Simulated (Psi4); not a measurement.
# MP2/def2-SVPD (density fitting, core potential, density fitting for correlation) run of C4H14AuClP2 (SMILES C[PH](C)->[Au]([Cl])<-[PH](C)C)

What is the electrostatic solvation energy at fixed shape (ddPCM, water) of C4H14AuClP2 at MP2/def2-SVPD (density fitting, core potential, density fitting for correlation)? 

Program for the calculation: Psi4 1.11.

### Step 1. The system as given

The species is C4H14AuClP2 (22 atoms), meant as a singlet with charge 0. SMILES: `C[PH](C)->[Au]([Cl])<-[PH](C)C`. The shape comes from GFN2-xTB, which is rough for such elements, and wasn't checked as a minimum. This is one conformer, not always the lowest.

Some bond lengths: Au1–P2 2.255 Å, P2–C3 1.821 Å, P2–C4 1.821 Å, Au1–P12 2.855 Å, P12–C13 1.835 Å, P12–C14 1.835 Å, Au1–Cl22 2.277 Å, P2–H5 1.384 Å, C3–H6 1.090 Å, C3–H7 1.090 Å, C3–H8 1.091 Å, C4–H9 1.091 Å, C4–H10 1.089 Å, C4–H11 1.090 Å, P12–H15 1.406 Å, C13–H16 1.089 Å. Some angles: Au1–P2–C3 117.0°, Au1–P2–C4 117.2°, C3–P2–C4 103.4°, P2–Au1–P12 91.1°, P2–Au1–Cl22 175.5°, P12–Au1–Cl22 93.4°, Au1–P12–C13 94.5°, Au1–P12–C14 94.4°, C13–P12–C14 98.9°, Au1–P2–H5 115.9°.

### Step 2. The energy at MP2/def2-SVPD (density fitting, core potential, density fitting for correlation)

c4h14auclp2.py

```python
import psi4

psi4.set_memory('3300 MB')
psi4.set_num_threads(1)
psi4.core.set_output_file('c4h14auclp2.out', False)

molecule = psi4.geometry("""
0 1
Au
P 1 2.254835
C 2 1.820996 1 116.99025
C 2 1.821189 3 103.39915 1 -130.40611
H 2 1.383629 3 100.33197 4 -103.36564
H 3 1.089552 2 108.77589 5 68.16099
H 3 1.090249 6 109.99018 2 121.93691
H 3 1.09094 6 108.67524 7 120.25203
H 4 1.090847 2 108.39438 5 173.90591
H 4 1.089473 9 108.67463 2 -118.05467
H 4 1.090252 10 109.99175 9 120.26342
P 1 2.854846 2 91.13413 5 -0.35868
C 12 1.834511 1 94.48809 2 130.56002
C 12 1.834604 13 98.91059 1 -95.12796
H 12 1.405577 13 95.99099 14 -97.04472
H 13 1.089131 12 109.67749 15 76.34241
H 13 1.089318 16 110.03467 12 121.58627
H 13 1.089858 16 109.36799 17 120.65419
H 14 1.089872 12 107.57348 15 164.76983
H 14 1.089142 19 109.37374 12 -119.06952
H 14 1.089293 20 110.03463 19 120.65284
Cl 1 2.276736 12 93.40537 15 179.87646
units angstrom
symmetry c1
""")

psi4.set_options(dict(basis='def2-SVPD', num_frozen_docc=19, mp2_type='df'))

result, w = psi4.energy('mp2', return_wfn=True)
print('E =', round(result, 9))
```

Run with:

```bash
$ python c4h14auclp2.py
```

c4h14auclp2.out:

```text
[...]
    !!!  WARNING: ECP capability is in beta. Please check occupations closely.  !!!
[...]
  Running in c1 symmetry.
[...]
  Nuclear repulsion =  798.121646679611331
[...]
  Multiplicity = 1
[...]
  Nalpha       = 52
  Nbeta        = 52
[...]
    Number of basis functions: 302
[...]
   @DF-RHF iter   1: -1434.76018826698783   -6.60725e-01   1.84930e-03 ADIIS/DIIS
[...]
   @DF-RHF iter  13: -1434.99656942254364   -1.59162e-11   4.04287e-09 DIIS
[...]
    Orbital Energies [Eh]
    ---------------------
    Doubly Occupied:
       1A   -104.715886     2A    -79.979984     3A    -79.906342
       4A    -11.265169     5A    -11.265137     6A    -11.215186
       7A    -11.215090     8A    -10.474778     9A     -7.949350
      10A     -7.947535    11A     -7.947484    12A     -7.544072
      13A     -7.472176    14A     -5.444141    15A     -5.444086
      16A     -5.443378    17A     -5.371587    18A     -5.371364
      19A     -5.369881    20A     -4.725937    21A     -2.769605
      22A     -2.753723    23A     -2.753585    24A     -1.047361
      25A     -1.000031    26A     -0.988829    27A     -0.969463
      28A     -0.916771    29A     -0.807977    30A     -0.742717
      31A     -0.646011    32A     -0.629821    33A     -0.601682
      34A     -0.598960    35A     -0.593526    36A     -0.582132
[...]
  @DF-RHF Final Energy: -1434.99656942254364
   => Energetics <=
    Nuclear Repulsion Energy =            798.1216466796113309
    One-Electron Energy =               -3622.4320063569211925
    Two-Electron Energy =                1389.3137902547662179
    Total Energy =                      -1434.9965694225436437
[...]
 Multipole Moments:
 ------------------------------------------------------------------------------------
     Multipole            Electronic (a.u.)      Nuclear  (a.u.)        Total (a.u.)
 ------------------------------------------------------------------------------------
 L = 1.  Multiply by 2.5417464519 to convert [e a0] to [Debye]
 Dipole X            :         65.6192511          -65.8964110           -0.2771599
 Dipole Y            :        -34.2564666           34.3992679            0.1428013
 Dipole Z            :        -28.0676954           31.2605705            3.1928751
 Magnitude           :                                                    3.2080619
[...]
```

Standard output:

```text
E = -1436.448987408
```

Run time: 18 s. Hardware: 1 thread of Intel Xeon 6975P-C (Granite Rapids), shared host; peak memory 1.3 GiB.

### Step 3. A single-point energy at MP2/def2-SVPD (density fitting, core potential, density fitting for correlation, ddPCM water)

input.in

```
memory 3.3 GB

molecule mol {
  0 1
  Au
  P 1 2.254835
  C 2 1.820996 1 116.99025
  C 2 1.821189 3 103.39915 1 -130.40611
  H 2 1.383629 3 100.33197 4 -103.36564
  H 3 1.089552 2 108.77589 5 68.16099
  H 3 1.090249 6 109.99018 2 121.93691
  H 3 1.09094 6 108.67524 7 120.25203
  H 4 1.090847 2 108.39438 5 173.90591
  H 4 1.089473 9 108.67463 2 -118.05467
  H 4 1.090252 10 109.99175 9 120.26342
  P 1 2.854846 2 91.13413 5 -0.35868
  C 12 1.834511 1 94.48809 2 130.56002
  C 12 1.834604 13 98.91059 1 -95.12796
  H 12 1.405577 13 95.99099 14 -97.04472
  H 13 1.089131 12 109.67749 15 76.34241
  H 13 1.089318 16 110.03467 12 121.58627
  H 13 1.089858 16 109.36799 17 120.65419
  H 14 1.089872 12 107.57348 15 164.76983
  H 14 1.089142 19 109.37374 12 -119.06952
  H 14 1.089293 20 110.03463 19 120.65284
  Cl 1 2.276736 12 93.40537 15 179.87646
  symmetry c1
}

set {
  basis def2-SVPD
  num_frozen_docc 19
  mp2_type df
  ddx true
  ddx_model pcm
  ddx_solvent water
  ddx_radii_set uff
}

E = energy('mp2')
```

Run with:

```bash
$ psi4 input.in input.out -n 1
```

input.out:

```text
[...]
    !!!  WARNING: ECP capability is in beta. Please check occupations closely.  !!!
[...]
  Running in c1 symmetry.
[...]
  Nuclear repulsion =  798.121646679611331
[...]
  Multiplicity = 1
[...]
  Nalpha       = 52
  Nbeta        = 52
[...]
    Number of basis functions: 302
[...]
   @DF-RHF iter   1: -1434.78782440671421   -6.52491e-01   1.81445e-03 ADIIS/DIIS
[...]
   @DF-RHF iter  13: -1435.01357998931167   -7.27596e-11   5.53326e-09 DIIS
[...]
    Orbital Energies [Eh]
    ---------------------
    Doubly Occupied:
       1A   -104.752520     2A    -79.965685     3A    -79.910865
       4A    -11.242956     5A    -11.242927     6A    -11.222595
       7A    -11.222558     8A    -10.511625     9A     -7.986177
      10A     -7.984570    11A     -7.984507    12A     -7.529805
      13A     -7.476727    14A     -5.429927    15A     -5.429850
      16A     -5.429311    17A     -5.376068    18A     -5.375913
      19A     -5.374400    20A     -4.731970    21A     -2.776387
      22A     -2.760170    23A     -2.759655    24A     -1.034882
      25A     -1.025020    26A     -1.000184    27A     -0.946987
      28A     -0.924512    29A     -0.790554    30A     -0.748608
      31A     -0.627587    32A     -0.608191    33A     -0.607596
      34A     -0.588333    35A     -0.580287    36A     -0.570341
[...]
  @DF-RHF Final Energy: -1435.01357998931167
   => Energetics <=
    Nuclear Repulsion Energy =            798.1216466796113309
    One-Electron Energy =               -3622.4945503712219761
    Two-Electron Energy =                1389.3809206539528986
    DD Solvation Energy =                 -0.0215969516538511
    Total Energy =                      -1435.0135799893116655
[...]
 Multipole Moments:
 ------------------------------------------------------------------------------------
     Multipole            Electronic (a.u.)      Nuclear  (a.u.)        Total (a.u.)
 ------------------------------------------------------------------------------------
 L = 1.  Multiply by 2.5417464519 to convert [e a0] to [Debye]
 Dipole X            :         65.3640491          -65.8964110           -0.5323620
 Dipole Y            :        -34.1235816           34.3992679            0.2756863
 Dipole Z            :        -27.1042548           31.2605705            4.1563157
 Magnitude           :                                                    4.1993300
[...]
```

Run time: 1.8 min. Hardware: 1 thread of Intel Xeon 6975P-C (Granite Rapids), shared host; peak memory 1.4 GiB.

### Step 4. Summary of results

At MP2/def2-SVPD (density fitting, core potential, density fitting for correlation), 19 core orbitals frozen:

```
                                                  quantity           value
                                   gas phase: total energy  -1436.44899 Eh
            gas phase: HOMO energy (Hartree–Fock orbitals)        -8.35 eV
            gas phase: LUMO energy (Hartree–Fock orbitals)         1.97 eV
          gas phase: HOMO–LUMO gap (Hartree–Fock orbitals)        10.32 eV
   gas phase: correlation energy (19 core orbitals frozen)     -1452.4 mEh
                                ddPCM, water: total energy  -1436.46356 Eh
         ddPCM, water: HOMO energy (Hartree–Fock orbitals)        -8.46 eV
         ddPCM, water: LUMO energy (Hartree–Fock orbitals)         1.66 eV
       ddPCM, water: HOMO–LUMO gap (Hartree–Fock orbitals)        10.12 eV
ddPCM, water: correlation energy (19 core orbitals frozen)     -1450.0 mEh
                  ddPCM, water: solvent term in the energy    -56.7 kJ/mol
          energy change from gas to solvent at fixed shape       -0.396 eV
```

In words: The solvent model (ddPCM, water) lowers the energy by 0.40 eV (−38.3 kJ/mol) at the same shape. It holds the electrostatic part alone, without cavity or dispersion terms.
